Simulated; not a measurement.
# CaAlSiH: the cost of one run

Computed with the Python package of the program. Level of theory: DFT PBEsol, plane waves, PAW.

## 1. The system

It takes space group P3m1 (No. 156, trigonal). The conventional cell has a = 4.143 Å, b = 4.143 Å, c = 4.698 Å, α = 90.00°, β = 90.00°, γ = 120.00°. Ca (site symmetry 3m) is surrounded by 3 H at 2.42 Å. Around Al (site symmetry 3m) lie 1 H at 1.75 Å and 3 Si at 2.45 Å. Around Si (site symmetry 3m) lie 3 Al at 2.45 Å. Around H (site symmetry 3m) lie 1 Al at 1.75 Å and 3 Ca at 2.42 Å.

No structure file is read: the coordinates are typed or built in the script.

## 2. Script

eos_caalsih.py reads:

```python
# -*- coding: utf-8 -*-
"""Equation of state of CaAlSiH."""

import dft as az
from ase.eos import EquationOfState
from ase.units import GPa
import numpy as np

OCCUPATIONS = "fixed"
KMESH = (6, 6, 4)

vectors0 = np.array([
    [4.14328, 0.0, 0.0],
    [-2.07164, 3.588186, 0.0],
    [0.0, 0.0, 4.698226],
])
sites = [
    ("Ca", (0.0, 0.0, 0.999921)),
    ("Al", (2 / 3, 1 / 3, 0.457112)),
    ("Si", (1 / 3, 2 / 3, 0.565892)),
    ("H", (2 / 3, 1 / 3, 0.083775)),
]


def build(cell):
    crystal = az.Crystal(lattice=az.Lattice.of(cell))
    for symbol, position in sites:
        crystal = crystal.atom(symbol, position)
    return crystal

# scale the volume, keep shape and fractions
volumes, energies, pressures = [], [], []
for scale in np.linspace(0.95, 1.07, 5):
    cell = vectors0 * scale ** (1 / 3)
    job = (
        build(cell).calculation()
        .occupations(OCCUPATIONS)
        .basis(31 * az.Ry)
        .functional(az.Functional.PBESOL)
        .pseudopotentials("paw")
        .kpoints(*KMESH)
        .stress()
    )
    data = job.run(threads=1, backend="cpu").report
    volumes.append(abs(np.linalg.det(cell)) / len(sites))
    energies.append(data["free_energy_ev"] / len(sites))
    pressures.append(np.trace(data["stress_gpa"]) / 3)
    print(f"V = {volumes[-1]:8.4f} A^3/atom  F = {energies[-1]:.5f} eV/atom  P = {pressures[-1]:8.3f} GPa")

eos = EquationOfState(volumes, energies, eos="birchmurnaghan")
v0, e0, bulk = eos.fit()
print(f"V0 = {v0:.4f} A^3/atom, E0 = {e0:.5f} eV/atom, B = {bulk / GPa:.1f} GPa")
eos.plot("eos.png")
```

## 3. What the engine is handed

The engine receives this input (first run):

```yaml
crystal:
  lattice:
    - [4.0730413461528245, 0.0, 0.0]
    - [-2.0365206730764123, 3.527357536948195, 0.0]
    - [0.0, 0.0, 4.618579664316725]
  atoms:
    - { symbol: Ca, position: [0.0, 0.0, 0.999921] }
    - { symbol: Al, position: [0.6666666666666666, 0.3333333333333333, 0.457112] }
    - { symbol: Si, position: [0.3333333333333333, 0.6666666666666666, 0.565892] }
    - { symbol: H, position: [0.6666666666666666, 0.3333333333333333, 0.083775] }
basis:
  ecutwfc: 421.77648681281397
kpoints:
  mp_grid:
    grid: [6, 6, 4]
hamiltonian:
  xc: pbesol
  pseudopotentials:
    kind: paw
scf:
  occupations:
    method: fixed
output:
  stress: true
```

## 4. The run

Command:

```bash
> python eos_caalsih.py
```

**Question.** How long does this script take on 1 thread of Arm Neoverse V2, shared host, and how much memory does it need?

About 9.7 s, with a peak of 0.4 GiB.
